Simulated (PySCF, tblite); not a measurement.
# C₅H₁₁GeOP: geometry, infrared bands and NMR shifts

What infrared bands and NMR shifts should C₅H₁₁GeOP (`O=[C]([GeH2][PH2])C1CCC1`) show?

The runs use tblite 0.8.0 and PySCF 2.14.0, with density-fitted response routines of our own; the level of theory stands in each step. All values are computed, except where a source is named. Atoms are numbered from 0 throughout.

## (1) The starting structure

19 atoms, charge 0, multiplicity 1; geometry from: force field or distance geometry start.

Bonds of the start (Å): O0–C1 1.25, C1–Ge2 1.94, Ge2–P3 2.28, C1–C4 1.46, C4–C5 1.52, C5–C6 1.52, C6–C7 1.52, C7–C4 1.49, Ge2–H8 1.55, Ge2–H9 1.54, P3–H10 1.45, P3–H11 1.43, C4–H12 1.11, C5–H13 1.09, C5–H14 1.11, C6–H15 1.11, C6–H16 1.11, C7–H17 1.12, C7–H18 1.11.

## (2) Geometry optimisation with GFN2-xTB

Job settings and geometry (Å):

```
{"job": {"kind": "relax", "xc": "GFN2-xTB", "basis": "xTB"}, "charge": 0, "multiplicity": 1}
O      0.753600    -0.079200     2.000700
C      0.685000    -0.218200     0.760100
Ge     2.169400    -1.033700    -0.191600
P      3.443900     0.611100    -1.133300
C     -0.480100     0.198900    -0.023700
C     -1.531900     0.807800     0.887500
C     -2.524500     0.303300    -0.144000
C     -1.516700    -0.820200    -0.362000
H      1.601900    -1.966700    -1.289100
H      2.969300    -1.795200     0.881500
H      4.410800     1.027600    -0.131800
H      2.609200     1.738100    -1.425000
H     -0.205400     0.833000    -0.894000
H     -1.449700     1.894300     0.982600
H     -1.641600     0.281600     1.857600
H     -3.504400    -0.016900     0.271000
H     -2.565700     1.025700    -0.983900
H     -1.563400    -1.138600    -1.429600
H     -1.669600    -1.643500     0.359600
```

Run with:

```bash
OMP_NUM_THREADS=1 python probes_run.py task.json out
```

This one command runs all jobs of the session in turn.

**Question.** This job is followed by: GFN2-xTB harmonic vibrations, gas phase; GIAO PBE0/pcSseg-1 NMR shielding, non-relativistic, gas phase. What will the session give for the following? strongest single infrared mode (GFN2-xTB); zero-point energy (GFN2-xTB); ¹³C shifts against TMS (PBE0/pcSseg-1, means over atoms taken as alike); ¹H shifts against TMS (PBE0/pcSseg-1, means over atoms taken as alike); ¹⁷O shifts against H2O (PBE0/pcSseg-1); ⁷³Ge shifts against GeMe4 (PBE0/pcSseg-1); ³¹P shifts against H3PO4 (PBE0/pcSseg-1).

**Answer**, as computed:

| quantity | value |
| --- | --- |
| strongest single infrared mode (GFN2-xTB) | 1942 cm⁻¹, 487 km/mol |
| zero-point energy (GFN2-xTB) | 87.6 kcal/mol |
| ¹³C shifts against TMS (PBE0/pcSseg-1, means over atoms taken as alike) | 236.4, 51.5, 20.9, 15.9 ppm |
| ¹H shifts against TMS (PBE0/pcSseg-1, means over atoms taken as alike) | 4.24, 3.31, 2.44, 2.12, 2.07, 1.77, 1.27 ppm |
| ¹⁷O shifts against H2O (PBE0/pcSseg-1) | 747.9 ppm |
| ⁷³Ge shifts against GeMe4 (PBE0/pcSseg-1) | -240 ppm |
| ³¹P shifts against H3PO4 (PBE0/pcSseg-1) | -312.0 ppm |

**Reading.** Over 158 steps the energy fell by 1.322 eV; of the close pairs, C1–Ge2 changed most, 1.943 to 2.031 Å. No mode is imaginary among the 51: a minimum at this level. The strongest single mode, at 1942 cm⁻¹, moves mainly H9. Unscaled tight-binding wavenumbers are off by several per cent, some by more. Its intensities can rank the bands wrongly. At PBE0/pcSseg-1: The widest tensor belongs to O0: span 1475 ppm, with a paramagnetic part of -814 ppm. Spin-orbit coupling is left out, which matters for shieldings and couplings at and beside the heavy atoms.

Wall time with 19 atoms in the input: PBE0/pcSseg-1 NMR shielding in PySCF, 55 s, on one thread of Arm Neoverse V1. The hosts were shared with other jobs, which can slow a run.
